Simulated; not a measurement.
# NbCuP2: further runs on a relaxed guess, part 2 of 2

The task, for NbCuP2: compute bands, density of states and charges, tighten the relaxation, compute its phonons and see how the gap depends on the functional.

DFT PBE, scalar-relativistic, plane waves, PAW. The steps go on from the part before.

## Step 5: Phonons on a q mesh

Contents of input.yaml:

```yaml
crystal:
  lattice:
    - [3.5698376708, -2.89e-08, 0.0]
    - [-1.7849188104, 3.0915701247, 0.0]
    - [0.0, 0.0, 5.5429930484]
  atoms:
    - { symbol: Nb, position: [0.0, 0.0, 0.5] }
    - { symbol: Cu, position: [0.0, 0.0, 0.0] }
    - { symbol: P, position: [0.6666666667, 0.3333333333, 0.7682813771] }
    - { symbol: P, position: [0.6666666667, 0.3333333333, 0.2317186229] }
basis:
  ecutwfc: 420
kpoints:
  mp_grid: { grid: [18, 18, 8] }
hamiltonian:
  xc: pbe
scf:
  occupations: { method: fermi_dirac, width: 0.15 }
output:
  eigenvalues: true
phonons:
  method: dfpt
  eigenvectors: true
  qmesh: [2, 2, 1]
  temperatures: { t_max: 1000, t_step: 100 }
  qpath:
    path:
      - [[0.0, 0.0, 0.0], [0.5, 0.0, 0.0], [0.33333333, 0.33333333, 0.0], [0.0, 0.0, 0.0], [0.0, 0.0, 0.5], [0.5, 0.0, 0.5], [0.33333333, 0.33333333, 0.5], [0.0, 0.0, 0.5]]
      - [[0.5, 0.0, 0.5], [0.5, 0.0, 0.0]]
      - [[0.33333333, 0.33333333, 0.5], [0.33333333, 0.33333333, 0.0]]
    npoints: 8
```

On the command line:

```console
$ dft run input.yaml --threads 1 --pin off --max-ram 3072MiB --backend cpu --events-out ev --progress --plain --runs-dir out
```

Output:

```text
Warning: RAYON_NUM_THREADS=1 ignored (pool sized by the plan → 1); use --threads N
Engine: dft, x86_64-unknown-linux-gnu
Pseudopotentials: kind: paw
Pseudopotential: Nb, paw, valence charge 13, recommended cutoff 420 eV (normal), Nb.paw
Pseudopotential: Cu, paw, valence charge 19, recommended cutoff 420 eV (normal), Cu.paw
Pseudopotential: P, paw, valence charge 5, recommended cutoff 420 eV (normal), P.paw
Functional definition: PBE
  parameter kappa = 0.804
  parameter beta = 0.06672455060314922
  exchange = pbe_x(kappa = kappa, mu = beta*pi^2/3)
  correlation = pbe_c(beta = beta)
Crystal: 4 atoms, lattice volume = 61.175 Å³
Basis set: ecut = 420 eV, 1153 PW (Γ), exchange–correlation on 48×48×80 points (8 copies of the dense FFT grid, shifted against one another)
Bands: 26, of which v1, the nominal top of the filled ones, is band 21 counted from 1 (20 counted from 0)
Symmetry: 12 space group operations
k-points: 185 of 2592 (time reversal used)
Non-local potential: Nb, projectors of the file, l = 0: 3, l = 1: 2, l = 2: 2, l = 3: 1
Non-local potential: Cu, projectors of the file, l = 0: 3, l = 1: 2, l = 2: 3, l = 3: 1
Non-local potential: P, projectors of the file, l = 0: 2, l = 1: 2, l = 2: 2
PAW form: soft (Blöchl's): semilocal exchange-correlation on the pseudo side does not see the compensation charge
PAW one-centre angular grid: Nb, 590 points (default); XC on 64 Gauss nodes
PAW one-centre angular grid: Cu, 590 points (default); XC on 64 Gauss nodes
PAW one-centre angular grid: P, 110 points (default); XC on 64 Gauss nodes
Initial density: superposition of atomic densities (neutral atoms: chi_scale 0, normalization atom), corrected by the library's trained network
Initial wavefunctions: pseudopotential atomic-orbital guess
Functional: x = pbe(κ = 0.804, μ = 0.2195149727645171), c = pbe(β = 0.06672455060314922)
SCF iter   1: F=—  HF=-12690.835551 eV  |F-HF|=—  |Δ(HF+E_count)|=         —  Δρ=6.87e-3  dr2=2.26e-2  ethr=1.77e-3  ⟨swp⟩=5.3  Hψ=20904  notcnv=0
preconditioner: auto → Kerker (q_TF=auto, 2.563 Å⁻¹)  [metal: Δε(μ)=0.109 eV  Ē_g=7.267 eV  σ=0.150 eV  W_gap=0.18  n_scr=22 (ndim 8)  ℏωp=24.2 eV  f_vac=0.000  D(μ)=0.58/eV (n_scr^D=2)]
SCF iter   2: F=—  HF=-12690.836390 eV  |F-HF|=—  |Δ(HF+E_count)|=   8.39e-4  Δρ=2.59e-3  dr2=2.14e-3  ethr=5.39e-5  ⟨swp⟩=2.5  Hψ=8960  notcnv=0
SCF iter   3: F=—  HF=-12690.836933 eV  |F-HF|=—  |Δ(HF+E_count)|=   5.43e-4  Δρ=1.57e-3  dr2=1.38e-3  ethr=5.09e-6  ⟨swp⟩=2.1  Hψ=7033  notcnv=0
SCF iter   4: F=—  HF=-12690.837128 eV  |F-HF|=—  |Δ(HF+E_count)|=   1.95e-4  Δρ=2.62e-4  dr2=2.99e-5  ethr=3.29e-6  ⟨swp⟩=2.4  Hψ=6803  notcnv=0
SCF iter   5: F=—  HF=-12690.837139 eV  |F-HF|=—  |Δ(HF+E_count)|=   1.14e-5  Δρ=1.20e-4  dr2=5.53e-6  ethr=7.11e-8  ⟨swp⟩=2.0  Hψ=7390  notcnv=0
SCF iter   6: F=—  HF=-12690.837142 eV  |F-HF|=—  |Δ(HF+E_count)|=   2.69e-6  Δρ=1.92e-5  dr2=2.15e-7  ethr=1.32e-8  ⟨swp⟩=2.0  Hψ=6494  notcnv=0
SCF iter   7: F=—  HF=-12690.837141 eV  |F-HF|=—  |Δ(HF+E_count)|=   9.23e-7  Δρ=5.12e-6  dr2=3.07e-8  ethr=5.12e-10  ⟨swp⟩=2.6  Hψ=7563  notcnv=0
SCF iter   8: F=—  HF=-12690.837141 eV  |F-HF|=—  |Δ(HF+E_count)|=   4.47e-9  Δρ=1.39e-6  dr2=1.72e-9  ethr=7.32e-11  ⟨swp⟩=2.0  Hψ=6957  notcnv=0
SCF iter   9: F=—  HF=-12690.837141 eV  |F-HF|=—  |Δ(HF+E_count)|=  5.64e-11  Δρ=3.32e-7  dr2=9.79e-11  ethr=4.09e-12  ⟨swp⟩=2.0  Hψ=6957  notcnv=0
SCF iter  10: F=-12690.837141 eV  HF=-12690.837141 eV  |F-HF|=3.64e-12  |Δ(HF+E_count)|=  1.82e-12  Δρ=9.90e-8  dr2=6.17e-12  ethr=1.00e-12  ⟨swp⟩=6.0  Hψ=22782  notcnv=0
SCF 1 converged in 10 iterations: F = -12690.837141 eV  dr2 = 6.17e-12
phonons: the bands overlap, so this run is a metal and interpolates without the dipole-dipole term. If the crystal is really an insulator or semiconductor, its LO-TO splitting is missing
NSCF: frozen V_eff on 185 k-points
NSCF: frozen V_eff on 695 k-points
DFPT response loops at q = (0, 0, 0) (fractional): preconditioner auto → Kerker (q_TF=auto, 2.563 Å⁻¹) (partly filled bands, converged f_vac=0.000); β = 1.00, the filter's whole step (`scf.mixing.beta` (0.50) is not read by the response loops under this deck's `scf.mixing.preconditioner`; to damp them name `kerker` or `kerker_dos`, under which they read `scf.mixing.beta`, and type it under 1.00, their step now; both keys bind the ground state too); Broyden in place of MSR1
NSCF: frozen V_eff on 1390 k-points
DFPT response loops at q = (0, -0.5, 0) (fractional): mixed as the last ones told, above
phonons.qmesh, q = [0.0000, -0.5000, 0.0000]: its response loops start from zero, take more passes and end by a threshold: the memory limit or budget leaves too little room for the subspace of the ground state's own states beside the solves, or none could be made (phonons.method)
```

Wall time 30 min (1 thread of Intel Xeon Platinum 8259CL at 2.50GHz (Skylake/Cascade Lake), shared host).

The run hit its time limit, so its numbers aren't used.

## Step 6: Phonons at the zone centre

input.yaml, as its differences from that of step 5:

```diff
@@ -23,9 +23 @@
   eigenvectors: true
-  qmesh: [2, 2, 1]
-  temperatures: { t_max: 1000, t_step: 100 }
-  qpath:
-    path:
-      - [[0.0, 0.0, 0.0], [0.5, 0.0, 0.0], [0.33333333, 0.33333333, 0.0], [0.0, 0.0, 0.0], [0.0, 0.0, 0.5], [0.5, 0.0, 0.5], [0.33333333, 0.33333333, 0.5], [0.0, 0.0, 0.5]]
-      - [[0.5, 0.0, 0.5], [0.5, 0.0, 0.0]]
-      - [[0.33333333, 0.33333333, 0.5], [0.33333333, 0.33333333, 0.0]]
-    npoints: 8
```

On the command line:

```console
$ dft run input.yaml --threads 1 --pin off --max-ram 3072MiB --backend cpu --events-out ev --progress --plain --runs-dir out
```

Output:

```text
Warning: RAYON_NUM_THREADS=1 ignored (pool sized by the plan → 1); use --threads N
[... 10 set-up lines as earlier in the session ...]
Crystal: 4 atoms, lattice volume = 61.175 Å³
Basis set: ecut = 420 eV, 1153 PW (Γ), exchange–correlation on 48×48×80 points (8 copies of the dense FFT grid, shifted against one another)
Bands: 26, of which v1, the nominal top of the filled ones, is band 21 counted from 1 (20 counted from 0)
[... 1 set-up line as earlier in the session ...]
k-points: 695 of 2592 (irreducible under 2 space group operations, time reversal used)
[... 10 set-up lines as earlier in the session ...]
SCF iter   1: F=—  HF=-12690.835553 eV  |F-HF|=—  |Δ(HF+E_count)|=         —  Δρ=6.87e-3  dr2=2.26e-2  ethr=1.77e-3  ⟨swp⟩=5.2  Hψ=78591  notcnv=0
preconditioner: auto → Kerker (q_TF=auto, 2.563 Å⁻¹)  [metal: Δε(μ)=0.109 eV  Ē_g=7.267 eV  σ=0.150 eV  W_gap=0.18  n_scr=22 (ndim 8)  ℏωp=24.2 eV  f_vac=0.000  D(μ)=0.58/eV (n_scr^D=2)]
SCF iter   2: F=—  HF=-12690.836386 eV  |F-HF|=—  |Δ(HF+E_count)|=   8.32e-4  Δρ=2.59e-3  dr2=2.14e-3  ethr=5.39e-5  ⟨swp⟩=2.5  Hψ=33885  notcnv=0
SCF iter   3: F=—  HF=-12690.836930 eV  |F-HF|=—  |Δ(HF+E_count)|=   5.44e-4  Δρ=1.57e-3  dr2=1.38e-3  ethr=5.09e-6  ⟨swp⟩=2.1  Hψ=26105  notcnv=0
SCF iter   4: F=—  HF=-12690.837125 eV  |F-HF|=—  |Δ(HF+E_count)|=   1.95e-4  Δρ=2.62e-4  dr2=2.98e-5  ethr=3.29e-6  ⟨swp⟩=2.4  Hψ=25932  notcnv=0
SCF iter   5: F=—  HF=-12690.837140 eV  |F-HF|=—  |Δ(HF+E_count)|=   1.50e-5  Δρ=1.20e-4  dr2=5.54e-6  ethr=7.09e-8  ⟨swp⟩=2.0  Hψ=27738  notcnv=0
SCF iter   6: F=—  HF=-12690.837140 eV  |F-HF|=—  |Δ(HF+E_count)|=   2.96e-8  Δρ=1.93e-5  dr2=2.17e-7  ethr=1.32e-8  ⟨swp⟩=2.0  Hψ=24328  notcnv=0
SCF iter   7: F=—  HF=-12690.837141 eV  |F-HF|=—  |Δ(HF+E_count)|=   3.78e-7  Δρ=5.11e-6  dr2=3.06e-8  ethr=5.16e-10  ⟨swp⟩=2.7  Hψ=28757  notcnv=0
SCF iter   8: F=—  HF=-12690.837141 eV  |F-HF|=—  |Δ(HF+E_count)|=   4.49e-9  Δρ=1.40e-6  dr2=1.72e-9  ethr=7.29e-11  ⟨swp⟩=2.0  Hψ=26121  notcnv=0
SCF iter   9: F=—  HF=-12690.837141 eV  |F-HF|=—  |Δ(HF+E_count)|=  5.46e-11  Δρ=3.32e-7  dr2=9.82e-11  ethr=4.10e-12  ⟨swp⟩=2.0  Hψ=26111  notcnv=0
SCF iter  10: F=-12690.837141 eV  HF=-12690.837141 eV  |F-HF|=3.64e-12  |Δ(HF+E_count)|=  5.46e-12  Δρ=9.90e-8  dr2=6.16e-12  ethr=1.00e-12  ⟨swp⟩=6.0  Hψ=85738  notcnv=0
SCF 1 converged in 10 iterations: F = -12690.837141 eV  dr2 = 6.16e-12
DFPT response loops at Γ: preconditioner auto → Kerker (q_TF=auto, 2.563 Å⁻¹) (partly filled bands, converged f_vac=0.000); β = 1.00, the filter's whole step (`scf.mixing.beta` (0.50) is not read by the response loops under this deck's `scf.mixing.preconditioner`; to damp them name `kerker` or `kerker_dos`, under which they read `scf.mixing.beta`, and type it under 1.00, their step now; both keys bind the ground state too); Broyden in place of MSR1
the run's response loops start from zero, take more passes and end by a threshold: the memory limit or budget leaves too little room for the subspace of the ground state's own states beside the solves, or none could be made (phonons.method)
```

Run time: 10 min. Hardware: 1 thread of Intel Xeon Platinum 8259CL at 2.50GHz (Skylake/Cascade Lake), shared host.

It was stopped at the time limit.

## Step 7: Level of theory: LDA

Contents of input.yaml:

```yaml
crystal:
  lattice:
    - [3.5702097017, -2.89e-08, 0.0]
    - [-1.7851048259, 3.091892313, 0.0]
    - [0.0, 0.0, 5.5331669]
  atoms:
    - { symbol: Nb, position: [0.0, 0.0, 0.5] }
    - { symbol: Cu, position: [0.0, 0.0, 0.0] }
    - { symbol: P, position: [0.6666666667, 0.3333333333, 0.768971] }
    - { symbol: P, position: [0.6666666667, 0.3333333333, 0.231029] }
basis:
  ecutwfc: 420
kpoints:
  mp_grid: { grid: [18, 18, 8] }
  band_path:
    path:
      - [[0.0, 0.0, 0.0], [0.5, 0.0, 0.0], [0.33333333, 0.33333333, 0.0], [0.0, 0.0, 0.0], [0.0, 0.0, 0.5], [0.5, 0.0, 0.5], [0.33333333, 0.33333333, 0.5], [0.0, 0.0, 0.5]]
      - [[0.5, 0.0, 0.5], [0.5, 0.0, 0.0]]
      - [[0.33333333, 0.33333333, 0.5], [0.33333333, 0.33333333, 0.0]]
    npoints: 14
hamiltonian:
  xc: lda
scf:
  occupations: { method: gaussian, width: 0.1 }
  n_extra_bands: 10
output:
  forces: true
  stress: true
  eigenvalues: true
  populations: true
  dos: { projected: true, de: 0.02, nscf_kmesh: { grid: [22, 22, 10] } }
  bader: true
```

On the command line:

```console
$ dft run input.yaml --threads 1 --pin off --max-ram 3072MiB --backend cpu --events-out ev --progress --plain --runs-dir out
```

Output:

```text
Warning: RAYON_NUM_THREADS=1 ignored (pool sized by the plan → 1); use --threads N
scf.n_extra_bands = 10 over 21 filled bands (N_el = 42.0): the run solves 31 bands
[... 5 set-up lines as earlier in the session ...]
Functional definition: SPW92
  exchange = slater_x
  correlation = pw_c
Crystal: 4 atoms, lattice volume = 61.079 Å³
Basis set: ecut = 420 eV, 1153 PW (Γ)
Bands: 31, of which v1, the nominal top of the filled ones, is band 21 counted from 1 (20 counted from 0)
[... 2 set-up lines as earlier in the session ...]
k-points: 185 of 2592 (time reversal used)
[... 4 set-up lines as earlier in the session ...]
PAW frozen core: Nb, regenerated for the run's functional, and the local potential with it (the file was generated under x = pbe(κ = 0.804, μ = 0.2195149727645171), c = pbe(β = 0.06672455060314922))
PAW frozen core: Cu, regenerated for the run's functional, and the local potential with it (the file was generated under x = pbe(κ = 0.804, μ = 0.2195149727645171), c = pbe(β = 0.06672455060314922))
PAW frozen core: P, regenerated for the run's functional, and the local potential with it (the file was generated under x = pbe(κ = 0.804, μ = 0.2195149727645171), c = pbe(β = 0.06672455060314922))
[... 5 set-up lines as earlier in the session ...]
Functional: x = slater, c = lda
SCF iter   1: F=—  HF=-12452.433392 eV  |F-HF|=—  |Δ(HF+E_count)|=         —  Δρ=6.89e-3  dr2=1.78e-2  ethr=1.77e-3  ⟨swp⟩=6.3  Hψ=27197  notcnv=0  defer=147
preconditioner: auto → Kerker (q_TF=auto, 2.563 Å⁻¹)  [metal: Δε(μ)=0.015 eV  Ē_g=9.591 eV  σ=0.100 eV  W_gap=0.08  n_scr=22 (ndim 8)  ℏωp=24.2 eV  f_vac=0.000  D(μ)=0.52/eV (n_scr^D=2)]
SCF iter   2: F=—  HF=-12452.430701 eV  |F-HF|=—  |Δ(HF+E_count)|=   2.69e-3  Δρ=3.99e-3  dr2=9.38e-3  ethr=4.25e-5  ⟨swp⟩=2.3  Hψ=10810  notcnv=0  defer=166
SCF iter   3: F=—  HF=-12452.429475 eV  |F-HF|=—  |Δ(HF+E_count)|=   1.23e-3  Δρ=1.91e-3  dr2=1.05e-3  ethr=2.23e-5  ⟨swp⟩=1.9  Hψ=6363  notcnv=0  defer=166
SCF iter   4: F=—  HF=-12452.429153 eV  |F-HF|=—  |Δ(HF+E_count)|=   3.23e-4  Δρ=3.57e-4  dr2=9.23e-5  ethr=2.49e-6  ⟨swp⟩=2.0  Hψ=8933  notcnv=0  defer=166
SCF iter   5: F=—  HF=-12452.429122 eV  |F-HF|=—  |Δ(HF+E_count)|=   3.14e-5  Δρ=1.33e-4  dr2=9.03e-6  ethr=2.20e-7  ⟨swp⟩=2.1  Hψ=7007  notcnv=0  defer=166
SCF iter   6: F=—  HF=-12452.429119 eV  |F-HF|=—  |Δ(HF+E_count)|=   2.16e-6  Δρ=2.63e-5  dr2=9.52e-7  ethr=2.15e-8  ⟨swp⟩=2.0  Hψ=6802  notcnv=0  defer=166
SCF iter   7: F=—  HF=-12452.429119 eV  |F-HF|=—  |Δ(HF+E_count)|=   1.54e-7  Δρ=9.76e-6  dr2=1.10e-7  ethr=2.27e-9  ⟨swp⟩=2.2  Hψ=6780  notcnv=0  defer=166
SCF iter   8: F=-12452.429119 eV  HF=-12452.429119 eV  |F-HF|=2.06e-9  |Δ(HF+E_count)|=   1.85e-8  Δρ=2.35e-6  dr2=4.40e-9  ethr=2.38e-10  ⟨swp⟩=9.3  Hψ=23692  notcnv=0
SCF 1 converged in 8 iterations: F = -12452.429119 eV  dr2 = 4.40e-9
NSCF: frozen V_eff on 129 k-points
NSCF: frozen V_eff on 312 k-points
SCF converged after 8 iterations
Free energy (F): -12452.429119 eV
Harris-Foulkes:  -12452.429119 eV  (|F-HF|=2.06e-9)
Internal energy: -12452.426436 eV  (E = F + TS)
E sigma→0 (E₀):  -12452.427777 eV
Entropy (-TS):   -0.002684 eV (-0.671 meV/atom)
Fermi energy:    13.695908 eV
--- Per-component energies (eV) ---
  E_band       = -499.858125
  E_kinetic    = 839.377376
  E_local      = -6405.966126  (includes V_loc(G=0)·N_el)
  E_nonlocal   = 588.149402
  E_hartree    = 2755.458414
  E_xc         = -388.186330
  E_vxc        = -453.008565  (∫ρ·V_xc dr)
  E_paw        = -5638.358540  (= ΣΔE_a)
  E_vpaw       = -579.330987  (= ΣTr[D̂ρ^β])
  E_aug_tail   = 0.000232  (compensation charges beyond the density's cutoff)
  E_ewald      = -4204.010922
  E_core_change = 1.110057  (= ΣΔE_core)
  E_smearing   = -0.002684  (= −TS)
  E_closure    = 0.000000  (closes the sum)
  Σ components = -12452.429119   (vs F -12452.429119, Δ=0.00e0)
--- Forces (eV/Å), atoms counted from 1 ---
  atom   1  Nb    -0.00000000     0.00000000     0.00000000
  atom   2  Cu    -0.00000000     0.00000000     0.00000000
  atom   3  P     -0.00000000     0.00000000     0.00989506
  atom   4  P     -0.00000000     0.00000000    -0.00989506
  max |Σ_I F_I| component: 1.53e-16 eV/Å
--- Stress (GPa, compression-positive) ---
       -7.960360       0.000000       0.000000
        0.000000      -7.960360       0.000000
        0.000000       0.000000      -9.333126
  P = ⅓ Tr σ = -8.4179 GPa (-84.179 kbar)
--- Band table (eV; the first three rows and the last of 185) ---
  k-point 0: bands = ["-99.0108", "-56.8777", "-56.8101", "-56.8101", "-41.4289", "-17.6854", "-17.5017", "-17.5017", "-0.1619", "3.6946", "6.0702", "8.9582", "8.9582", "9.2519", "9.3301", "9.3301", "11.2991", "11.2991", "12.7616", "12.7616", "14.2066", "15.5052", "15.5052", "16.1621", "16.3922", "16.3922", "17.0522", "19.8752", "19.8752", "21.0269", "21.1887"]
  k-point 1: bands = ["-99.0109", "-56.8777", "-56.8101", "-56.8101", "-41.4289", "-17.6860", "-17.5017", "-17.5017", "-0.0888", "3.3349", "6.5125", "8.9733", "8.9733", "9.2873", "9.3528", "9.3528", "11.2771", "11.2771", "12.6137", "12.6137", "13.8887", "15.6842", "15.6842", "15.9643", "16.4049", "16.4049", "17.2424", "20.0213", "20.0213", "20.0398", "22.1262"]
  k-point 2: bands = ["-99.0109", "-56.8777", "-56.8101", "-56.8101", "-41.4289", "-17.6875", "-17.5018", "-17.5018", "0.1217", "2.6533", "7.4314", "9.0117", "9.0117", "9.3747", "9.4100", "9.4100", "11.2257", "11.2257", "12.3035", "12.3035", "13.0361", "15.8598", "15.8985", "15.8985", "16.6567", "16.6567", "17.3633", "19.0657", "20.3342", "20.3342", "23.0035"]
  k-point 184: bands = ["-99.0109", "-56.8776", "-56.8109", "-56.8108", "-41.4121", "-17.6586", "-17.6463", "-17.6254", "1.9378", "3.4119", "7.7473", "8.0334", "8.4227", "8.9602", "9.1865", "9.4851", "9.9104", "9.9681", "11.2282", "11.5438", "13.1519", "14.1789", "14.3192", "14.4619", "17.7696", "17.9268", "19.2931", "21.2417", "21.9219", "22.4267", "22.8296"]
--- Löwdin populations: 4 sites ---
  site symbol       q [e]
     0     Nb     13.0158
     1     Cu     18.3333
     2      P      5.1628
     3      P      5.1628
  spilling = 0.007748 (of n_electrons = 42.000000)
--- Bader charges: 4 sites ---
  site symbol  charge [e]  shift [e]
     0     Nb      1.1655     0.0021
     1     Cu      0.1766     0.0076
     2      P     -0.6711     0.0049
     3      P     -0.6711     0.0049
  estimated error of the sums over rays = 8.8e-4 e
```

Wall time 2 min (1 thread of Intel Xeon Platinum 8259CL at 2.50GHz (Skylake/Cascade Lake), shared host); peak memory 0.69 GiB.

Site by site:

```
atom  Löwdin electrons  Bader charge (e)  Bader volume (Å³)
 Nb1             13.02             +1.17               14.5
 Cu2             18.33             +0.18               11.9
  P3              5.16             -0.67               17.4
  P4              5.16             -0.67               17.4
```

The Löwdin counts miss 0.33 of the 42 electrons, which the atomic orbitals do not span, so they are no charges.

bands.tsv at the labelled points (eV, zero at the Fermi level; the bands nearest the Fermi level):

| point | band 18 | band 19 | band 20 | band 21 | band 22 | band 23 | band 24 | band 25 |
| --- | --- | --- | --- | --- | --- | --- | --- | --- |
| Γ | -2.40 | -0.93 | -0.93 | 0.51 | 1.81 | 1.81 | 2.47 | 2.70 |
| M | -3.04 | -2.40 | -1.68 | -1.43 | 1.53 | 1.74 | 2.09 | 2.90 |
| K | -2.95 | -2.76 | -2.39 | -0.46 | 0.63 | 1.25 | 3.00 | 3.21 |
| Γ | -2.40 | -0.93 | -0.93 | 0.51 | 1.81 | 1.81 | 2.47 | 2.70 |
| A | -2.53 | -2.21 | -1.78 | -1.78 | 2.18 | 2.18 | 2.37 | 3.33 |
| L | -3.22 | -2.95 | -2.15 | -0.34 | 0.73 | 1.74 | 2.08 | 2.20 |
| H | -3.73 | -2.47 | -2.15 | -0.54 | 0.48 | 0.62 | 0.77 | 4.07 |
| A | -2.53 | -2.21 | -1.78 | -1.78 | 2.18 | 2.18 | 2.37 | 3.33 |
| L | -3.22 | -2.95 | -2.15 | -0.34 | 0.73 | 1.74 | 2.08 | 2.20 |
| M | -3.04 | -2.40 | -1.68 | -1.43 | 1.53 | 1.74 | 2.09 | 2.90 |
| H | -3.73 | -2.47 | -2.15 | -0.54 | 0.48 | 0.62 | 0.77 | 4.07 |
| K | -2.95 | -2.76 | -2.39 | -0.46 | 0.63 | 1.25 | 3.00 | 3.21 |

States per cell in windows of 1 eV, from dos.tsv and pdos.tsv (zero at the Fermi level):

```
from  to  total  Nb 4d  Cu 3d  P 3p
  -8  -7   0.19   0.02   0.01  0.12
  -7  -6   1.98   0.27   0.20  1.16
  -6  -5   2.36   0.37   0.76  1.05
  -5  -4   6.49   0.59   3.95  1.70
  -4  -3   3.39   0.27   2.39  0.57
  -3  -2   3.86   0.97   1.56  1.14
  -2  -1   2.72   1.22   0.53  0.79
  -1   0   0.99   0.43   0.14  0.32
   0   1   1.19   0.51   0.08  0.35
   1   2   3.47   1.92   0.09  0.74
   2   3   1.92   0.94   0.04  0.52
   3   4   2.82   0.94   0.04  1.08
   4   5   1.76   0.32   0.02  0.47
   5   6   1.67   0.24   0.01  0.39
```

Below -8 eV lie 20 or so more states.

## Step 8: The levels side by side

```
level  gap (eV)  pressure (GPa)  CPU time  against the first
  PBE      0.00             0.0     2 min                × 1
  LDA      0.00            -8.4   1.9 min             × 0.95
```

All at the geometry relaxed with the first.

## Step 9: Results

What follows sums up all 2 parts.

| quantity | value |
| --- | --- |
| gap | none (metal) |
| states at the Fermi level | 0.27 per eV per cell |
| Bader charges | Nb +1.24, Cu +0.25, P -0.75 e |
| gap (LDA) | none (metal) |
| states at the Fermi level (LDA) | 0.26 per eV per cell |
| Bader charges (LDA) | Nb +1.17, Cu +0.18, P -0.67 e |

**Reading.** It comes out metallic. Of the projected weight within 0.25 eV of the Fermi level, the largest part is Nb 4d (48 %) and P 3p (29 %). Charge transfer between the atoms is strong (Bader charges up to 1.2 e). All levels find a metal. At this fixed cell LDA gives -8.4 GPa, so it would relax to a smaller volume.
